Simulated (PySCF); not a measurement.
# C3H6OSi: core binding energies at several levels of theory

Aim: compute the core binding energies of C3H6OSi (`[SiH3]OC1C=C1`) at several levels, and see how far they spread and what each costs.

Programs: PySCF 2.14.0, with density-fitted response routines of our own. Each step states its level of theory. These are calculated values for one molecule in the gas phase, unless marked as measured. Atoms count from 0, in the outputs and in this text.

### Step 1. The molecule as given

11 atoms, charge 0, multiplicity 1; geometry from: GFN2-xTB. The atoms were then displaced at random by about 0.01 Å, so the start is not that level's minimum.

Bonds of the start (Å): Si0–O1 1.64, O1–C2 1.41, C2–C3 1.46, C3–C4 1.30, C4–C2 1.49, Si0–H5 1.49, Si0–H6 1.46, Si0–H7 1.44, C2–H8 1.06, C3–H9 1.09, C4–H10 1.06.

### Step 2. Geometry optimisation at PBE0-D3(BJ)/def2-SVP

Job settings and geometry (Å):

```
{"job": {"xc": "PBE0", "basis": "def2-SVP", "d3": "d3bj", "grid": 1, "shake": 0.01, "kind": "geom"}, "charge": 0, "multiplicity": 1}
Si     1.754920     0.494120    -0.742240
O      0.392000     0.641890     0.154640
C     -0.891600     0.096910    -0.023690
C     -1.687770    -0.096360     1.184750
C     -1.220170    -1.188130     0.650100
H      1.493190     1.000730    -2.115640
H      2.634440     1.381040     0.011130
H      2.218640    -0.861530    -0.837840
H     -1.301380     0.364200    -0.960880
H     -2.280000     0.376770     1.967220
H     -1.074160    -2.235470     0.696780
```

Started as:

```console
OMP_NUM_THREADS=1 python probes_run.py task.json out
```

This one command runs all jobs of the session in turn.

The log of the run:

```text
step   0  E = -481.98757416  max force = 0.028370
step   1  E = -481.99399382  max force = 0.010223
step   2  E = -481.99434110  max force = 0.003793
step   3  E = -481.99445831  max force = 0.002576
step   4  E = -481.99451770  max force = 0.001005
step   5  E = -481.99454953  max force = 0.001394
step   6  E = -481.99455603  max force = 0.000922
step   7  E = -481.99456120  max force = 0.000430
optimisation converged
```

Wall time 26 s (1 thread of Arm Neoverse V1, shared host); peak memory 0.43 GiB.

Relaxation path:

```csv
step,energy from step 0 (eV),largest force component (eV/Å)
0,0.0000,1.4588
1,-0.1747,0.5257
2,-0.1841,0.1950
3,-0.1873,0.1325
4,-0.1889,0.0517
5,-0.1898,0.0717
6,-0.1900,0.0474
7,-0.1901,0.0221
```

Close pairs (by a distance rule), those that changed most:

```csv
bond,before (Å),after (Å),change (Å)
Si0–H7,1.436,1.497,+0.061
C2–H8,1.057,1.103,+0.046
C4–H10,1.058,1.088,+0.029
Si0–H6,1.459,1.487,+0.029
Si0–O1,1.638,1.666,+0.028
C2–C3,1.460,1.474,+0.014
Si0–H5,1.487,1.498,+0.011
C2–C4,1.488,1.482,-0.005
```

The final coordinates are the input of the step that follows.

```csv
at the end point,value
point group (found at 0.08 Å tolerance),C1
"rotational constants (GHz, main isotopes)","14.734, 2.194, 2.061"
dipole moment (D),1.32
```

### Step 3. Core holes by ΔSCF: SCAN, X2C

Job settings and geometry (Å):

```
{"job": {"kind": "xps"}, "charge": 0, "multiplicity": 1}
Si     1.492265     0.174466    -0.702640
O      0.145121     0.357428     0.261025
C     -1.078830    -0.268666    -0.017628
C     -1.981239    -0.566244     1.108692
C     -1.388039    -1.594958     0.567483
H      1.203568     0.589888    -2.112197
H      2.551570     1.043654    -0.123893
H      1.956351    -1.249086    -0.724540
H     -1.472476     0.029622    -1.004337
H     -2.630453    -0.154783     1.878418
H     -1.186895    -2.664093     0.560961
```

Level: delta-SCF UKS SCAN, pcX-2 on the ionised atom, pcseg-1 elsewhere, spin-free X2C.

The log of the run:

```text
ground state, core basis on atom 0 (Si), 146 functions
  cycle   1  E = -483.09197982  |g| = 6.65e-01
  cycle   2  E = -482.81264730  |g| = 1.35e+00
  cycle   3  E = -483.17583860  |g| = 1.51e-01
  cycle   4  E = -483.18049854  |g| = 5.76e-02
  cycle   5  E = -483.18130210  |g| = 2.07e-02
  cycle   6  E = -483.18139047  |g| = 1.03e-02
  cycle   7  E = -483.18142126  |g| = 1.50e-03
  cycle   8  E = -483.18142218  |g| = 6.45e-04
  cycle   9  E = -483.18142176  |g| = 1.62e-04
  E(ground) = -483.18107855 Eh
hole in Si 1s of atom 0
  cycle   1  E = -414.24215279  |g| = 4.35e+00
  cycle   2  E = -413.31679654  |g| = 2.43e+00
  cycle   3  E = -411.41804154  |g| = 1.98e+00
  cycle   4  E = -415.14611985  |g| = 4.97e-01
  cycle   5  E = -415.23896581  |g| = 3.42e-01
  cycle   6  E = -415.27640754  |g| = 1.89e-01
  cycle   7  E = -415.29112637  |g| = 2.76e-02
  cycle   8  E = -415.29137962  |g| = 1.48e-02
  cycle   9  E = -415.29147703  |g| = 5.20e-03
  cycle  10  E = -415.29148952  |g| = 2.29e-03
  cycle  11  E = -415.29149221  |g| = 4.43e-04
  E(ion) = -415.29874086 Eh   <S^2> = 0.7523   hole on atom = 1.000   binding energy = 1847.172 eV
hole in Si 2p of atom 0
  cycle   1  E = -478.90308779  |g| = 1.23e+00
  cycle   2  E = -478.11875935  |g| = 1.46e+00
  cycle   3  E = -479.07288187  |g| = 4.83e-01
  cycle   4  E = -479.21481400  |g| = 8.80e-02
  cycle   5  E = -479.21693437  |g| = 6.58e-02
  cycle   6  E = -479.21854354  |g| = 3.64e-02
  cycle   7  E = -479.21919341  |g| = 4.67e-03
  cycle   8  E = -479.21920429  |g| = 1.94e-03
  cycle   9  E = -479.21920621  |g| = 1.09e-03
  cycle  10  E = -479.21920652  |g| = 3.07e-04
  E(ion) = -479.22940158 Eh   <S^2> = 0.7518   hole on atom = 1.003   binding energy = 107.531 eV
  2p3/2 = 107.292 eV   2p1/2 = 107.916 eV
ground state, core basis on atom 1 (O), 135 functions
  cycle   1  E = -483.11498329  |g| = 1.01e-01
  cycle   2  E = -483.11403431  |g| = 8.54e-02
  cycle   3  E = -483.11471404  |g| = 6.33e-02
  cycle   4  E = -483.11542380  |g| = 5.69e-03
  cycle   5  E = -483.11543403  |g| = 1.66e-03
  cycle   6  E = -483.11543395  |g| = 4.01e-04
  E(ground) = -483.15395183 Eh
hole in O 1s of atom 1
  cycle   1  E = -462.51924575  |g| = 2.23e+00
  cycle   2  E = -461.71321059  |g| = 2.39e+00
  cycle   3  E = -463.21891740  |g| = 5.63e-01
  cycle   4  E = -463.29478664  |g| = 3.38e-01
  cycle   5  E = -463.35167826  |g| = 6.28e-02
  cycle   6  E = -463.35304087  |g| = 2.05e-02
  cycle   7  E = -463.35320034  |g| = 1.09e-02
  cycle   8  E = -463.35325328  |g| = 4.23e-03
  cycle   9  E = -463.35326260  |g| = 8.29e-04
  cycle  10  E = -463.35326324  |g| = 2.36e-04
  E(ion) = -463.39162369 Eh   <S^2> = 0.7630   hole on atom = 1.000   binding energy = 537.760 eV
ground state, core basis on atom 2 (C), 135 functions
  cycle   1  E = -483.08417599  |g| = 1.01e-01
  cycle   2  E = -483.08055632  |g| = 1.61e-01
  cycle   3  E = -483.08533687  |g| = 2.11e-02
  cycle   4  E = -483.08541851  |g| = 6.92e-03
  cycle   5  E = -483.08542843  |g| = 1.95e-03
  cycle   6  E = -483.08543111  |g| = 6.92e-04
  cycle   7  E = -483.08542966  |g| = 9.84e-05
  E(ground) = -483.12660259 Eh
hole in C 1s of atom 2
  cycle   1  E = -471.76675410  |g| = 1.51e+00
  cycle   2  E = -470.40451812  |g| = 2.26e+00
  cycle   3  E = -472.26267393  |g| = 3.96e-01
  cycle   4  E = -472.31041919  |g| = 2.18e-01
  cycle   5  E = -472.32608055  |g| = 1.13e-01
  cycle   6  E = -472.33093021  |g| = 1.83e-02
  cycle   7  E = -472.33105379  |g| = 1.13e-02
  cycle   8  E = -472.33110888  |g| = 6.52e-03
  cycle   9  E = -472.33113195  |g| = 1.98e-03
  cycle  10  E = -472.33113464  |g| = 8.53e-04
  cycle  11  E = -472.33113705  |g| = 2.05e-04
  E(ion) = -472.37076200 Eh   <S^2> = 0.7736   hole on atom = 1.000   binding energy = 292.681 eV
ground state, core basis on atom 3 (C), 135 functions
  cycle   1  E = -483.08397437  |g| = 5.84e-02
  cycle   2  E = -483.08378925  |g| = 3.31e-02
  cycle   3  E = -483.08361285  |g| = 4.17e-02
  cycle   4  E = -483.08405378  |g| = 5.99e-03
  cycle   5  E = -483.08406303  |g| = 7.68e-04
  cycle   6  E = -483.08406426  |g| = 3.25e-04
  E(ground) = -483.12609530 Eh
hole in C 1s of atom 3
  cycle   1  E = -471.81444620  |g| = 1.51e+00
  cycle   2  E = -469.49807323  |g| = 2.27e+00
  cycle   3  E = -472.12966628  |g| = 6.69e-01
  cycle   4  E = -472.28990043  |g| = 4.68e-01
  cycle   5  E = -472.37813990  |g| = 1.62e-01
  cycle   6  E = -472.38939430  |g| = 2.43e-02
  cycle   7  E = -472.38968781  |g| = 1.38e-02
  cycle   8  E = -472.38979750  |g| = 6.66e-03
  cycle   9  E = -472.38984411  |g| = 3.74e-03
  cycle  10  E = -472.38986811  |g| = 2.55e-03
  cycle  11  E = -472.38988109  |g| = 1.43e-03
  cycle  12  E = -472.38988478  |g| = 4.68e-04
  E(ion) = -472.43077678 Eh   <S^2> = 0.8052   hole on atom = 1.000   binding energy = 291.034 eV
```

It took 23 s on 1 thread of Arm Neoverse V1, shared host; peak memory 0.45 GiB.

Binding energies by hole, beside the orbital energy of the ground state; the difference holds orbital relaxation and, for a density functional, its self-interaction error:

```csv
hole,stands for,environment,ΔSCF (eV; 2p as the shell's mean),−ε (eV),⟨S²⟩
Si1s on Si0,Si0,"silicon bonded to O, 3 H",1847.17,1793.7,0.752
Si2p on Si0,Si0,"silicon bonded to O, 3 H",107.50,96.5,0.752
O1s on O1,O1,"oxygen bonded to C, Si",537.76,516.4,0.763
C1s on C2,C2,three-membered-ring carbon,292.68,275.6,0.774
C1s on C3,"C3, C4",alkene CH,291.03,274.3,0.805
```

Each hole run stands for the others of its class of like atoms.

With the spin-orbit splitting: Si0 2p3/2 107.29, 2p1/2 107.92 eV. The table gives each 2p level as the mean over the whole 2p shell (two parts 2p3/2, one part 2p1/2), which differs a little from the single hole in the log.

### Step 4. Core holes by ΔSCF: B3LYP, X2C

Settings changed since step 3:

```diff
@@ -1,2 +1,2 @@
-{"job": {"kind": "xps"}, "charge": 0, "multiplicity": 1}
+{"job": {"kind": "xps", "xc": "B3LYP"}, "charge": 0, "multiplicity": 1}
 Si     1.492265     0.174466    -0.702640
```

With the program's defaults for keys left out, this is: delta-SCF UKS B3LYP, pcX-2 on the ionised atom, pcseg-1 elsewhere, spin-free X2C.

The log of the run:

```text
ground state, core basis on atom 0 (Si), 146 functions
  cycle   1  E = -483.19472896  |g| = 6.64e-01
  cycle   2  E = -482.99550123  |g| = 1.21e+00
  cycle   3  E = -483.27794852  |g| = 1.02e-01
  cycle   4  E = -483.27984812  |g| = 4.61e-02
  cycle   5  E = -483.28036126  |g| = 1.25e-02
  cycle   6  E = -483.28039167  |g| = 5.52e-03
  cycle   7  E = -483.28040085  |g| = 8.33e-04
  cycle   8  E = -483.28039976  |g| = 2.71e-04
  E(ground) = -483.28053800 Eh
hole in Si 1s of atom 0
  cycle   1  E = -414.37866650  |g| = 4.39e+00
  cycle   2  E = -414.35191504  |g| = 2.17e+00
  cycle   3  E = -415.09015927  |g| = 7.91e-01
  cycle   4  E = -415.41610218  |g| = 2.43e-01
  cycle   5  E = -415.43755439  |g| = 1.35e-01
  cycle   6  E = -415.44521653  |g| = 3.76e-02
  cycle   7  E = -415.44585648  |g| = 6.55e-03
  cycle   8  E = -415.44587992  |g| = 1.48e-03
  cycle   9  E = -415.44588138  |g| = 6.99e-04
  cycle  10  E = -415.44588027  |g| = 2.29e-04
  E(ion) = -415.44595671 Eh   <S^2> = 0.7518   hole on atom = 1.000   binding energy = 1845.873 eV
hole in Si 2p of atom 0
  cycle   1  E = -479.00931561  |g| = 1.22e+00
  cycle   2  E = -478.91736877  |g| = 1.06e+00
  cycle   3  E = -479.28888517  |g| = 2.72e-01
  cycle   4  E = -479.32345090  |g| = 1.11e-01
  cycle   5  E = -479.32704110  |g| = 5.86e-02
  cycle   6  E = -479.32851330  |g| = 1.23e-02
  cycle   7  E = -479.32858959  |g| = 1.78e-03
  cycle   8  E = -479.32859047  |g| = 1.36e-03
  cycle   9  E = -479.32859018  |g| = 3.25e-04
  E(ion) = -479.32865977 Eh   <S^2> = 0.7521   hole on atom = 1.002   binding energy = 107.536 eV
  2p3/2 = 107.301 eV   2p1/2 = 107.921 eV
ground state, core basis on atom 1 (O), 135 functions
  cycle   1  E = -483.23938202  |g| = 6.92e-02
  cycle   2  E = -483.23919664  |g| = 4.49e-02
  cycle   3  E = -483.23932744  |g| = 3.80e-02
  cycle   4  E = -483.23957662  |g| = 3.48e-03
  cycle   5  E = -483.23957997  |g| = 6.92e-04
  cycle   6  E = -483.23958099  |g| = 1.78e-04
  E(ground) = -483.23961478 Eh
hole in O 1s of atom 1
  cycle   1  E = -462.65769975  |g| = 2.24e+00
  cycle   2  E = -462.04561689  |g| = 2.32e+00
  cycle   3  E = -463.40963710  |g| = 4.39e-01
  cycle   4  E = -463.45566894  |g| = 2.50e-01
  cycle   5  E = -463.48584756  |g| = 4.04e-02
  cycle   6  E = -463.48641104  |g| = 1.11e-02
  cycle   7  E = -463.48646428  |g| = 4.58e-03
  cycle   8  E = -463.48647341  |g| = 1.66e-03
  cycle   9  E = -463.48647519  |g| = 2.65e-04
  E(ion) = -463.48645282 Eh   <S^2> = 0.7573   hole on atom = 1.000   binding energy = 537.511 eV
ground state, core basis on atom 2 (C), 135 functions
  cycle   1  E = -483.20996796  |g| = 7.27e-02
  cycle   2  E = -483.20876607  |g| = 1.02e-01
  cycle   3  E = -483.21057722  |g| = 1.45e-02
  cycle   4  E = -483.21060540  |g| = 7.27e-03
  cycle   5  E = -483.21061734  |g| = 6.89e-04
  cycle   6  E = -483.21061819  |g| = 3.50e-04
  E(ground) = -483.21086562 Eh
hole in C 1s of atom 2
  cycle   1  E = -471.89491300  |g| = 1.52e+00
  cycle   2  E = -470.95036522  |g| = 2.07e+00
  cycle   3  E = -472.41020478  |g| = 3.19e-01
  cycle   4  E = -472.44846798  |g| = 9.33e-02
  cycle   5  E = -472.45203209  |g| = 3.60e-02
  cycle   6  E = -472.45258804  |g| = 1.37e-02
  cycle   7  E = -472.45267088  |g| = 2.92e-03
  cycle   8  E = -472.45267666  |g| = 1.42e-03
  cycle   9  E = -472.45267714  |g| = 1.09e-03
  cycle  10  E = -472.45267899  |g| = 1.97e-04
  E(ion) = -472.45298936 Eh   <S^2> = 0.7620   hole on atom = 1.000   binding energy = 292.737 eV
ground state, core basis on atom 3 (C), 135 functions
  cycle   1  E = -483.20972198  |g| = 4.44e-02
  cycle   2  E = -483.20960650  |g| = 2.82e-02
  cycle   3  E = -483.20964224  |g| = 2.50e-02
  cycle   4  E = -483.20979579  |g| = 3.97e-03
  cycle   5  E = -483.20979722  |g| = 3.72e-04
  E(ground) = -483.21007547 Eh
hole in C 1s of atom 3
  cycle   1  E = -471.94333633  |g| = 1.52e+00
  cycle   2  E = -469.83090162  |g| = 2.22e+00
  cycle   3  E = -472.30218105  |g| = 5.97e-01
  cycle   4  E = -472.44521551  |g| = 3.78e-01
  cycle   5  E = -472.50222185  |g| = 1.26e-01
  cycle   6  E = -472.50877751  |g| = 2.25e-02
  cycle   7  E = -472.50898052  |g| = 1.11e-02
  cycle   8  E = -472.50904676  |g| = 3.45e-03
  cycle   9  E = -472.50906709  |g| = 1.70e-03
  cycle  10  E = -472.50907448  |g| = 1.10e-03
  cycle  11  E = -472.50907803  |g| = 5.37e-04
  cycle  12  E = -472.50907818  |g| = 1.01e-04
  E(ion) = -472.50938855 Eh   <S^2> = 0.7757   hole on atom = 1.000   binding energy = 291.181 eV
```

Wall time 25 s (1 thread of Arm Neoverse V1, shared host); peak memory 0.53 GiB.

Binding energies by hole, beside the orbital energy of the ground state; the difference holds orbital relaxation and, for a density functional, its self-interaction error:

```csv
hole,stands for,environment,ΔSCF (eV; 2p as the shell's mean),−ε (eV),⟨S²⟩
Si1s on Si0,Si0,"silicon bonded to O, 3 H",1845.87,1803.3,0.752
Si2p on Si0,Si0,"silicon bonded to O, 3 H",107.51,99.1,0.752
O1s on O1,O1,"oxygen bonded to C, Si",537.51,520.7,0.757
C1s on C2,C2,three-membered-ring carbon,292.74,279.0,0.762
C1s on C3,"C3, C4",alkene CH,291.18,277.7,0.776
```

Each hole run stands for the others of its class of like atoms.

With the spin-orbit splitting: Si0 2p3/2 107.30, 2p1/2 107.92 eV. The table gives each 2p level as the mean over the whole 2p shell (two parts 2p3/2, one part 2p1/2), which differs a little from the single hole in the log.

### Step 5. Core holes by ΔSCF: PBE0, X2C

Settings changed since step 4:

```diff
@@ -1,2 +1,2 @@
-{"job": {"kind": "xps", "xc": "B3LYP"}, "charge": 0, "multiplicity": 1}
+{"job": {"kind": "xps", "xc": "PBE0"}, "charge": 0, "multiplicity": 1}
 Si     1.492265     0.174466    -0.702640
```

Level: delta-SCF UKS PBE0, pcX-2 on the ionised atom, pcseg-1 elsewhere, spin-free X2C.

The log of the run:

```text
ground state, core basis on atom 0 (Si), 146 functions
  cycle   1  E = -482.83026717  |g| = 6.06e-01
  cycle   2  E = -482.70550408  |g| = 1.01e+00
  cycle   3  E = -482.90063326  |g| = 8.18e-02
  cycle   4  E = -482.90181659  |g| = 3.63e-02
  cycle   5  E = -482.90213432  |g| = 9.68e-03
  cycle   6  E = -482.90215462  |g| = 3.99e-03
  cycle   7  E = -482.90215791  |g| = 6.25e-04
  cycle   8  E = -482.90215864  |g| = 2.14e-04
  E(ground) = -482.90229753 Eh
hole in Si 1s of atom 0
  cycle   1  E = -414.03232512  |g| = 4.38e+00
  cycle   2  E = -414.32674297  |g| = 1.95e+00
  cycle   3  E = -414.89060548  |g| = 6.34e-01
  cycle   4  E = -415.07102505  |g| = 2.54e-01
  cycle   5  E = -415.09339633  |g| = 1.21e-01
  cycle   6  E = -415.09966428  |g| = 2.13e-02
  cycle   7  E = -415.09987558  |g| = 4.44e-03
  cycle   8  E = -415.09988604  |g| = 1.40e-03
  cycle   9  E = -415.09988654  |g| = 5.88e-04
  cycle  10  E = -415.09988702  |g| = 1.86e-04
  E(ion) = -415.09998480 Eh   <S^2> = 0.7519   hole on atom = 1.000   binding energy = 1844.995 eV
hole in Si 2p of atom 0
  cycle   1  E = -478.64467845  |g| = 1.22e+00
  cycle   2  E = -478.66415364  |g| = 9.36e-01
  cycle   3  E = -478.93709705  |g| = 2.29e-01
  cycle   4  E = -478.95928218  |g| = 1.00e-01
  cycle   5  E = -478.96257524  |g| = 4.21e-02
  cycle   6  E = -478.96337344  |g| = 8.12e-03
  cycle   7  E = -478.96340783  |g| = 1.37e-03
  cycle   8  E = -478.96340859  |g| = 1.07e-03
  cycle   9  E = -478.96340866  |g| = 2.74e-04
  E(ion) = -478.96349637 Eh   <S^2> = 0.7526   hole on atom = 1.002   binding energy = 107.180 eV
  2p3/2 = 106.946 eV   2p1/2 = 107.563 eV
ground state, core basis on atom 1 (O), 135 functions
  cycle   1  E = -482.86265291  |g| = 9.14e-02
  cycle   2  E = -482.86251538  |g| = 4.02e-02
  cycle   3  E = -482.86245466  |g| = 4.52e-02
  cycle   4  E = -482.86282015  |g| = 2.60e-03
  cycle   5  E = -482.86282217  |g| = 6.11e-04
  cycle   6  E = -482.86282005  |g| = 1.34e-04
  E(ground) = -482.86287889 Eh
hole in O 1s of atom 1
  cycle   1  E = -462.29452636  |g| = 2.24e+00
  cycle   2  E = -461.83713916  |g| = 2.20e+00
  cycle   3  E = -463.06289878  |g| = 4.04e-01
  cycle   4  E = -463.10490144  |g| = 2.10e-01
  cycle   5  E = -463.12620984  |g| = 3.51e-02
  cycle   6  E = -463.12664659  |g| = 8.74e-03
  cycle   7  E = -463.12667980  |g| = 3.73e-03
  cycle   8  E = -463.12668638  |g| = 1.49e-03
  cycle   9  E = -463.12668733  |g| = 2.93e-04
  E(ion) = -463.12671200 Eh   <S^2> = 0.7586   hole on atom = 1.000   binding energy = 537.048 eV
ground state, core basis on atom 2 (C), 135 functions
  cycle   1  E = -482.83344109  |g| = 8.74e-02
  cycle   2  E = -482.83225572  |g| = 1.04e-01
  cycle   3  E = -482.83414156  |g| = 2.07e-02
  cycle   4  E = -482.83421359  |g| = 6.57e-03
  cycle   5  E = -482.83422421  |g| = 6.56e-04
  cycle   6  E = -482.83422328  |g| = 3.11e-04
  E(ground) = -482.83451085 Eh
hole in C 1s of atom 2
  cycle   1  E = -471.53930066  |g| = 1.52e+00
  cycle   2  E = -470.81002839  |g| = 1.91e+00
  cycle   3  E = -472.05498345  |g| = 3.12e-01
  cycle   4  E = -472.09232150  |g| = 7.99e-02
  cycle   5  E = -472.09503750  |g| = 2.45e-02
  cycle   6  E = -472.09532451  |g| = 8.54e-03
  cycle   7  E = -472.09536050  |g| = 3.54e-03
  cycle   8  E = -472.09536900  |g| = 1.06e-03
  cycle   9  E = -472.09537206  |g| = 3.31e-04
  E(ion) = -472.09571752 Eh   <S^2> = 0.7659   hole on atom = 1.000   binding energy = 292.217 eV
ground state, core basis on atom 3 (C), 135 functions
  cycle   1  E = -482.83283210  |g| = 6.03e-02
  cycle   2  E = -482.83274885  |g| = 2.61e-02
  cycle   3  E = -482.83271598  |g| = 2.83e-02
  cycle   4  E = -482.83290830  |g| = 3.91e-03
  cycle   5  E = -482.83291213  |g| = 3.10e-04
  E(ground) = -482.83321747 Eh
hole in C 1s of atom 3
  cycle   1  E = -471.58657305  |g| = 1.52e+00
  cycle   2  E = -469.97552089  |g| = 2.09e+00
  cycle   3  E = -472.00268857  |g| = 5.15e-01
  cycle   4  E = -472.10470626  |g| = 3.27e-01
  cycle   5  E = -472.14690214  |g| = 1.06e-01
  cycle   6  E = -472.15154305  |g| = 1.78e-02
  cycle   7  E = -472.15173038  |g| = 9.39e-03
  cycle   8  E = -472.15181168  |g| = 4.27e-03
  cycle   9  E = -472.15186757  |g| = 2.51e-03
  cycle  10  E = -472.15188979  |g| = 1.35e-03
  cycle  11  E = -472.15189339  |g| = 6.09e-04
  cycle  12  E = -472.15189287  |g| = 9.78e-05
  E(ion) = -472.15223605 Eh   <S^2> = 0.7880   hole on atom = 1.000   binding energy = 290.644 eV
```

Run time: 24 s. Hardware: 1 thread of Arm Neoverse V1, shared host; peak memory 0.52 GiB.

The holes in one table. −ε is the ground-state orbital energy:

```csv
hole,stands for,environment,ΔSCF (eV; 2p as the shell's mean),−ε (eV),⟨S²⟩
Si1s on Si0,Si0,"silicon bonded to O, 3 H",1844.99,1807.0,0.752
Si2p on Si0,Si0,"silicon bonded to O, 3 H",107.15,99.8,0.753
O1s on O1,O1,"oxygen bonded to C, Si",537.05,522.9,0.759
C1s on C2,C2,three-membered-ring carbon,292.22,280.4,0.766
C1s on C3,"C3, C4",alkene CH,290.64,279.0,0.788
```

Each hole run stands for the others of its class of like atoms.

With the spin-orbit splitting: Si0 2p3/2 106.95, 2p1/2 107.56 eV. The table gives each 2p level as the mean over the whole 2p shell (two parts 2p3/2, one part 2p1/2), which differs a little from the single hole in the log.

[end of part 1 of 3]
